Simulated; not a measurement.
# C2H4AlNOS: geometry optimisation

Aim: relax C2H4AlNOS at this level.

Computed with an electronic-structure code. Level: RKS B3LYP-D4/def2-SVP.

## Step 1: The starting structure

SMILES `N=C1O[CH2][AlH][S]1`, 10 atoms, charge 0, spin multiplicity 1.

Atoms are counted from 1 here; the program's logs count them from 0.

Bond lengths: N1–C2 1.270 Å, N1–H7 1.027 Å, C2–O3 1.353 Å, C2–S6 1.859 Å, O3–C4 1.432 Å, C4–Al5 1.987 Å, C4–H8 1.114 Å, C4–H9 1.114 Å, Al5–S6 2.178 Å, Al5–H10 1.589 Å. Angles: C2–N1–H7 111.4°, N1–C2–O3 118.7°, N1–C2–S6 122.7°, O3–C2–S6 118.6°, C2–O3–C4 124.0°, O3–C4–Al5 109.1°, O3–C4–H8 107.7°, O3–C4–H9 107.9°, Al5–C4–H8 113.3°, Al5–C4–H9 112.9°, H8–C4–H9 105.7°, C4–Al5–S6 95.2°, C4–Al5–H10 134.8°, S6–Al5–H10 130.0°, C2–S6–Al5 93.1°.

As a file:

```
N    -0.0781    0.8196    2.4244
C     0.0209    0.5078    1.1970
O    -0.5895   -0.6180    0.7614
C    -0.5198   -1.0968   -0.5860
Al    0.5355    0.1850   -1.6775
S     0.9642    1.5406   -0.0280
H     0.4186    1.6945    2.6309
H    -1.5632   -1.2318   -0.9511
H    -0.0735   -2.1173   -0.5642
H     0.9680    0.2652   -3.2040
```

## Step 2: Relaxation

Input file input.yaml:

```yaml
crystal:
  periodic: [false, false, false]
  atoms:
    - { symbol: "N", position_ang: [-0.078117, 0.819559, 2.424363] }
    - { symbol: C, position_ang: [0.020925, 0.507831, 1.197026] }
    - { symbol: O, position_ang: [-0.589489, -0.617975, 0.761432] }
    - { symbol: C, position_ang: [-0.519759, -1.096798, -0.585962] }
    - { symbol: Al, position_ang: [0.535473, 0.184975, -1.677491] }
    - { symbol: S, position_ang: [0.964175, 1.540589, -0.02804] }
    - { symbol: H, position_ang: [0.418607, 1.694542, 2.630917] }
    - { symbol: H, position_ang: [-1.563187, -1.231798, -0.951141] }
    - { symbol: H, position_ang: [-0.073549, -2.117298, -0.564166] }
    - { symbol: H, position_ang: [0.968021, 0.265175, -3.204038] }
basis:
  gaussian: { orbitals: def2-SVP }
hamiltonian:
  xc: { name: B3LYP }
  dispersion: d4
output:
  forces: true
relax:
  f_tol: 0.003
  max_steps: 120
```

Launch:

```bash
dft run input.yaml --threads 1 --pin off --max-ram 2560MiB --backend cpu --events-out ev --progress --plain --runs-dir out
```

Output:

```text
Warning: RAYON_NUM_THREADS=1 ignored (pool sized by the plan → 1); use --threads N
The last accepted step is kept in <dir> (removed where the run ends without a failure and the disk answers)
Engine: dft, x86_64-unknown-linux-gnu
Functional definition: B3LYP
  parameter a0 = 0.2
  parameter ax = 0.72
  parameter ac = 0.81
  exchange = (1 - a0 - ax)*slater_x + ax*b88_x + a0*exact_x
  correlation = (1 - ac)*vwn_rpa_c + ac*lyp_c
1199 factors; integrals over basis functions are off by at most 4.3e-4 eV
mean field evaluation 1: about -23090.9708 eV, gradient 6.2e1 eV
mean field evaluation 2: about -23021.6894 eV, gradient 1.3e2 eV
mean field evaluation 4: about -23098.9577 eV, gradient 1.5e1 eV
mean field evaluation 8: about -23099.7097 eV, gradient 3.5e-1 eV
mean field evaluation 16: about -23099.7484 eV, gradient 1.2e-4 eV
mean field -23099.74843058 eV, -848.9000972520 hartree, gradient 2.1e-5 eV, S^2 0.000000; 0 other end points of the search recorded, 0 dependent functions left out
the calculation of the forces begins
reference -23099.74869517 eV, -848.9001069756 hartree; 30, 30 occupied and 82, 82 virtual orbitals, 1199 factors
relax step   1: F+E_penalty+E_count = -23100.20031251 eV  Δ(F+E_penalty+E_count) = +0.000e0 eV  max|allowed force component| = 6.277e-1 eV/Å  Δτ_max = 0.0000 Å  (30 SCF iters, accepted)
these checks for a lower state are left out or cut short: starts, cluster_reference, orbital_swaps, neighbouring_geometries, increment
1199 factors; integrals over basis functions are off by at most 4.1e-4 eV
mean field -23099.75796914 eV, -848.9004477875 hartree, gradient 2.5e-5 eV, S^2 0.000000; 0 other end points of the search recorded, 0 dependent functions left out
the calculation of the forces begins
reference -23099.75823304 eV, -848.9004574857 hartree; 30, 30 occupied and 82, 82 virtual orbitals, 1199 factors
relax step   2: F+E_penalty+E_count = -23100.21104731 eV  Δ(F+E_penalty+E_count) = -1.073e-2 eV  max|allowed force component| = 1.372e-1 eV/Å  Δτ_max = 0.0228 Å  (32 SCF iters, accepted)
these checks for a lower state are left out or cut short: starts, cluster_reference, orbital_swaps, neighbouring_geometries, increment
1199 factors; integrals over basis functions are off by at most 4.1e-4 eV
mean field evaluation 32: about -23099.7585 eV, gradient 1.3e-5 eV
mean field -23099.75852338 eV, -848.9004681554 hartree, gradient 1.3e-5 eV, S^2 0.000000; 0 other end points of the search recorded, 0 dependent functions left out
the calculation of the forces begins
reference -23099.75878705 eV, -848.9004778451 hartree; 30, 30 occupied and 82, 82 virtual orbitals, 1199 factors
relax step   3: F+E_penalty+E_count = -23100.21200702 eV  Δ(F+E_penalty+E_count) = -9.597e-4 eV  max|allowed force component| = 5.294e-2 eV/Å  Δτ_max = 0.0065 Å  (26 SCF iters, accepted)
these checks for a lower state are left out or cut short: starts, cluster_reference, orbital_swaps, neighbouring_geometries, increment
1199 factors; integrals over basis functions are off by at most 4.1e-4 eV
mean field -23099.75857176 eV, -848.9004699336 hartree, gradient 1.4e-5 eV, S^2 0.000000; 0 other end points of the search recorded, 0 dependent functions left out
the calculation of the forces begins
reference -23099.75883546 eV, -848.9004796242 hartree; 30, 30 occupied and 82, 82 virtual orbitals, 1199 factors
relax step   4: F+E_penalty+E_count = -23100.21207905 eV  Δ(F+E_penalty+E_count) = -7.203e-5 eV  max|allowed force component| = 3.506e-2 eV/Å  Δτ_max = 0.0028 Å  (25 SCF iters, accepted)
these checks for a lower state are left out or cut short: starts, cluster_reference, orbital_swaps, neighbouring_geometries, increment
1199 factors; integrals over basis functions are off by at most 4.1e-4 eV
mean field -23099.75863999 eV, -848.9004724407 hartree, gradient 2.3e-5 eV, S^2 0.000000; 0 other end points of the search recorded, 0 dependent functions left out
the calculation of the forces begins
reference -23099.75890370 eV, -848.9004821320 hartree; 30, 30 occupied and 82, 82 virtual orbitals, 1199 factors
relax step   5: F+E_penalty+E_count = -23100.21212537 eV  Δ(F+E_penalty+E_count) = -4.632e-5 eV  max|allowed force component| = 1.116e-2 eV/Å  Δτ_max = 0.0020 Å  (24 SCF iters, accepted)
these checks for a lower state are left out or cut short: starts, cluster_reference, orbital_swaps, neighbouring_geometries, increment
1199 factors; integrals over basis functions are off by at most 4.1e-4 eV
mean field -23099.75866438 eV, -848.9004733372 hartree, gradient 2.3e-5 eV, S^2 0.000000; 0 other end points of the search recorded, 0 dependent functions left out
the calculation of the forces begins
reference -23099.75892810 eV, -848.9004830287 hartree; 30, 30 occupied and 82, 82 virtual orbitals, 1199 factors
relax step   6: F+E_penalty+E_count = -23100.21213666 eV  Δ(F+E_penalty+E_count) = -1.129e-5 eV  max|allowed force component| = 8.555e-3 eV/Å  Δτ_max = 0.0009 Å  (21 SCF iters, accepted)
these checks for a lower state are left out or cut short: starts, cluster_reference, orbital_swaps, neighbouring_geometries, increment
1199 factors; integrals over basis functions are off by at most 4.1e-4 eV
mean field -23099.75867934 eV, -848.9004738869 hartree, gradient 2.6e-5 eV, S^2 0.000000; 0 other end points of the search recorded, 0 dependent functions left out
the calculation of the forces begins
reference -23099.75894306 eV, -848.9004835784 hartree; 30, 30 occupied and 82, 82 virtual orbitals, 1199 factors
relax step   7: F+E_penalty+E_count = -23100.21214160 eV  Δ(F+E_penalty+E_count) = -4.937e-6 eV  max|allowed force component| = 3.576e-3 eV/Å  Δτ_max = 0.0009 Å  (21 SCF iters, accepted)
these checks for a lower state are left out or cut short: starts, cluster_reference, orbital_swaps, neighbouring_geometries, increment
1199 factors; integrals over basis functions are off by at most 4.1e-4 eV
mean field -23099.75868467 eV, -848.9004740830 hartree, gradient 2.4e-5 eV, S^2 0.000000; 0 other end points of the search recorded, 0 dependent functions left out
the calculation of the forces begins
reference -23099.75894839 eV, -848.9004837744 hartree; 30, 30 occupied and 82, 82 virtual orbitals, 1199 factors
relax step   8: F+E_penalty+E_count = -23100.21214292 eV  Δ(F+E_penalty+E_count) = -1.316e-6 eV  max|allowed force component| = 1.919e-3 eV/Å  Δτ_max = 0.0004 Å  (21 SCF iters, accepted)
1199 factors; integrals over basis functions are off by at most 4.1e-4 eV
mean field evaluation 64: about -23099.6985 eV, gradient 3.2e0 eV
mean field -23099.75868467 eV, -848.9004740830 hartree, gradient 2.4e-5 eV, S^2 0.000000; 1 other end points of the search recorded, 0 dependent functions left out
the calculation of the forces begins
reference -23099.75894839 eV, -848.9004837744 hartree; 30, 30 occupied and 82, 82 virtual orbitals, 1199 factors
Total energy: -23100.21240663 eV, -848.9171480575 hartree
Atom 0 at    -0.073855     0.817768     2.410349 Å, force     0.000072    -0.001204     0.000979 eV/Å
Atom 1 at     0.020770     0.507166     1.192623 Å, force     0.000991     0.001203     0.000286 eV/Å
Atom 2 at    -0.586801    -0.611271     0.754559 Å, force    -0.001919    -0.000004    -0.001145 eV/Å
Atom 3 at    -0.518278    -1.095813    -0.588733 Å, force     0.000642    -0.000212     0.000150 eV/Å
Atom 4 at     0.533283     0.183351    -1.670258 Å, force    -0.000353    -0.000354     0.000833 eV/Å
Atom 5 at     0.958661     1.538036    -0.027392 Å, force    -0.000074     0.000594    -0.000401 eV/Å
Atom 6 at     0.417832     1.685178     2.622109 Å, force     0.000196     0.000010    -0.000846 eV/Å
Atom 7 at    -1.554656    -1.229885    -0.948303 Å, force     0.000212    -0.000094     0.000156 eV/Å
Atom 8 at    -0.076025    -2.108988    -0.561108 Å, force     0.000148     0.000177    -0.000091 eV/Å
Atom 9 at     0.962170     0.263260    -3.180946 Å, force     0.000086    -0.000116     0.000079 eV/Å
Dipole moment:     0.130021    -0.116599    -0.788533 e Å
```

Run time: 1.7 min. Hardware: 1 thread of AMD EPYC 7R43 (Zen 3), shared host; peak memory 0.27 GiB.

Along the way:

| step | energy from step 1 (eV) | largest force component (eV/Å) |
| --- | --- | --- |
| 1 | 0.0000 | 0.6277 |
| 2 | -0.0107 | 0.1372 |
| 3 | -0.0117 | 0.0529 |
| 4 | -0.0118 | 0.0351 |
| 5 | -0.0118 | 0.0112 |
| 6 | -0.0118 | 0.0086 |
| 7 | -0.0118 | 0.0036 |
| 8 | -0.0118 | 0.0019 |

Distances of close pairs at the start and the end, largest changes first:

| bond | before (Å) | after (Å) | change (Å) |
| --- | --- | --- | --- |
| Al5–H10 | 1.589 | 1.572 | -0.016 |
| N1–C2 | 1.270 | 1.260 | -0.010 |
| C4–Al5 | 1.987 | 1.978 | -0.009 |
| C4–H8 | 1.114 | 1.105 | -0.009 |
| C4–H9 | 1.114 | 1.106 | -0.008 |
| N1–H7 | 1.027 | 1.019 | -0.008 |
| C2–S6 | 1.859 | 1.852 | -0.007 |
| C2–O3 | 1.353 | 1.346 | -0.007 |

## Step 3: Outcome

```
             quantity      value
        energy gained  0.0118 eV
root mean square move    0.012 Å
        dipole moment     3.88 D
```

Bond lengths: N1–C2 1.260 Å, N1–H7 1.019 Å, C2–O3 1.346 Å, C2–S6 1.852 Å, O3–C4 1.430 Å, C4–Al5 1.978 Å, C4–H8 1.105 Å, C4–H9 1.106 Å, Al5–S6 2.171 Å, Al5–H10 1.572 Å. Angles: C2–N1–H7 112.0°, N1–C2–O3 119.0°, N1–C2–S6 122.5°, O3–C2–S6 118.5°, C2–O3–C4 124.5°, O3–C4–Al5 108.7°, O3–C4–H8 107.6°, O3–C4–H9 107.8°, Al5–C4–H8 113.5°, Al5–C4–H9 113.2°, H8–C4–H9 105.8°, C4–Al5–S6 95.4°, C4–Al5–H10 134.7°, S6–Al5–H10 129.9°, C2–S6–Al5 93.0°. No frequencies were computed here.
